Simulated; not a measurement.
# C2H9NSi: the cost of one run

Method: PBE0-D4/def2-SVP; program: unnamed code, Gaussian basis.

16 further runs of the same task are left out: 16 set aside as unsound or not needed.

**1. Where the work starts**

The first end: 13 atoms, charge 0, spin multiplicity 1.

Atoms are counted from 1 here; the program's logs count them from 0.

Bond lengths: Si1–C2 1.865 Å, Si1–N3 1.720 Å, Si1–H6 1.499 Å, Si1–H7 1.491 Å, C2–H8 1.092 Å, C2–H9 1.093 Å, C2–H10 1.093 Å, N3–C4 1.447 Å, N3–H5 1.008 Å, C4–H11 1.094 Å, C4–H12 1.093 Å, C4–H13 1.098 Å. Angles: C2–Si1–N3 109.0°, C2–Si1–H6 108.5°, C2–Si1–H7 112.0°, N3–Si1–H6 114.3°, N3–Si1–H7 106.8°, H6–Si1–H7 106.2°, Si1–C2–H8 111.1°, Si1–C2–H9 110.4°, Si1–C2–H10 111.0°, H8–C2–H9 108.4°, H8–C2–H10 108.3°, H9–C2–H10 107.5°, Si1–N3–C4 123.1°, Si1–N3–H5 117.3°, C4–N3–H5 113.2°, N3–C4–H11 111.0°, N3–C4–H12 109.4°, N3–C4–H13 113.9° and more.

As a file:

```xyz
13
C2H9NSi
Si   -0.1920    0.3878    0.7122
C    -0.0290    2.1687    0.1829
N     0.2297   -0.6298   -0.6085
C     0.0354   -2.0635   -0.5939
H     1.0019   -0.3400   -1.1881
H     0.6392    0.1798    1.9420
H    -1.5917    0.0442    1.0923
H    -0.6793    2.3867   -0.6667
H    -0.2995    2.8363    1.0046
H     1.0004    2.4004   -0.1035
H    -0.0667   -2.4551   -1.6103
H    -0.8925   -2.2986   -0.0659
H     0.8440   -2.6168   -0.0974
```

The second end:

| atom | x (Å) | y (Å) | z (Å) |
| --- | --- | --- | --- |
| Si1 | 0.0015 | -0.4704 | 1.4081 |
| C2 | 0.0726 | 2.4741 | -0.5077 |
| N3 | 0.5341 | -1.5554 | 0.3904 |
| C4 | -0.0203 | -2.4388 | -0.5785 |
| H5 | 0.4898 | 1.5813 | -0.9740 |
| H6 | 0.9779 | 0.2392 | 2.2563 |
| H7 | -1.4096 | -0.0530 | 1.6562 |
| H8 | 0.1186 | 3.3047 | -1.2118 |
| H9 | -0.9677 | 2.2955 | -0.2337 |
| H10 | 0.6505 | 2.7268 | 0.3818 |
| H11 | 0.4069 | -2.2266 | -1.5661 |
| H12 | -1.1146 | -2.4044 | -0.6750 |
| H13 | 0.2604 | -3.4730 | -0.3460 |

**2. The band at PBE0-D4/def2-SVP**

Contents of neb/in.yaml:

```yaml
crystal:
  periodic: [false, false, false]
  atoms:
    - {symbol: Si, position_ang: [-0.191964, 0.387817, 0.712217]}
    - {symbol: C, position_ang: [-0.028954, 2.168662, 0.182878]}
    - {symbol: N, position_ang: [0.229657, -0.629800, -0.608500]}
    - {symbol: C, position_ang: [0.035390, -2.063472, -0.593895]}
    - {symbol: H, position_ang: [1.001927, -0.339985, -1.188115]}
    - {symbol: H, position_ang: [0.639179, 0.179804, 1.942044]}
    - {symbol: H, position_ang: [-1.591658, 0.044172, 1.092280]}
    - {symbol: H, position_ang: [-0.679302, 2.386680, -0.666683]}
    - {symbol: H, position_ang: [-0.299495, 2.836260, 1.004612]}
    - {symbol: H, position_ang: [1.000429, 2.400429, -0.103468]}
    - {symbol: H, position_ang: [-0.066715, -2.455077, -1.610319]}
    - {symbol: H, position_ang: [-0.892507, -2.298647, -0.065872]}
    - {symbol: H, position_ang: [0.844012, -2.616841, -0.097378]}
basis:
  gaussian: {orbitals: def2-SVP}
hamiltonian: {xc: pbe0, dispersion: d4}
neb:
  images: 5
  climbing: true
  max_iterations: 40
  initial_path: idpp
  final_atoms:
    - {symbol: Si, position_ang: [0.001529, -0.470422, 1.408059]}
    - {symbol: C, position_ang: [0.072588, 2.474098, -0.507670]}
    - {symbol: N, position_ang: [0.534095, -1.555357, 0.390408]}
    - {symbol: C, position_ang: [-0.020337, -2.438797, -0.578523]}
    - {symbol: H, position_ang: [0.489752, 1.581251, -0.974027]}
    - {symbol: H, position_ang: [0.977894, 0.239232, 2.256292]}
    - {symbol: H, position_ang: [-1.409629, -0.052998, 1.656163]}
    - {symbol: H, position_ang: [0.118645, 3.304683, -1.211780]}
    - {symbol: H, position_ang: [-0.967692, 2.295493, -0.233719]}
    - {symbol: H, position_ang: [0.650452, 2.726778, 0.381753]}
    - {symbol: H, position_ang: [0.406858, -2.226600, -1.566129]}
    - {symbol: H, position_ang: [-1.114569, -2.404371, -0.675016]}
    - {symbol: H, position_ang: [0.260414, -3.472989, -0.346012]}
```

Launch:

```
$ dft run in.yaml --threads 4 --pin off --events-out ev --progress --plain --max-ram 9574MiB
```

**Question.** How long does this run take on 4 threads of AMD EPYC, shared host?

About 9.9 min.
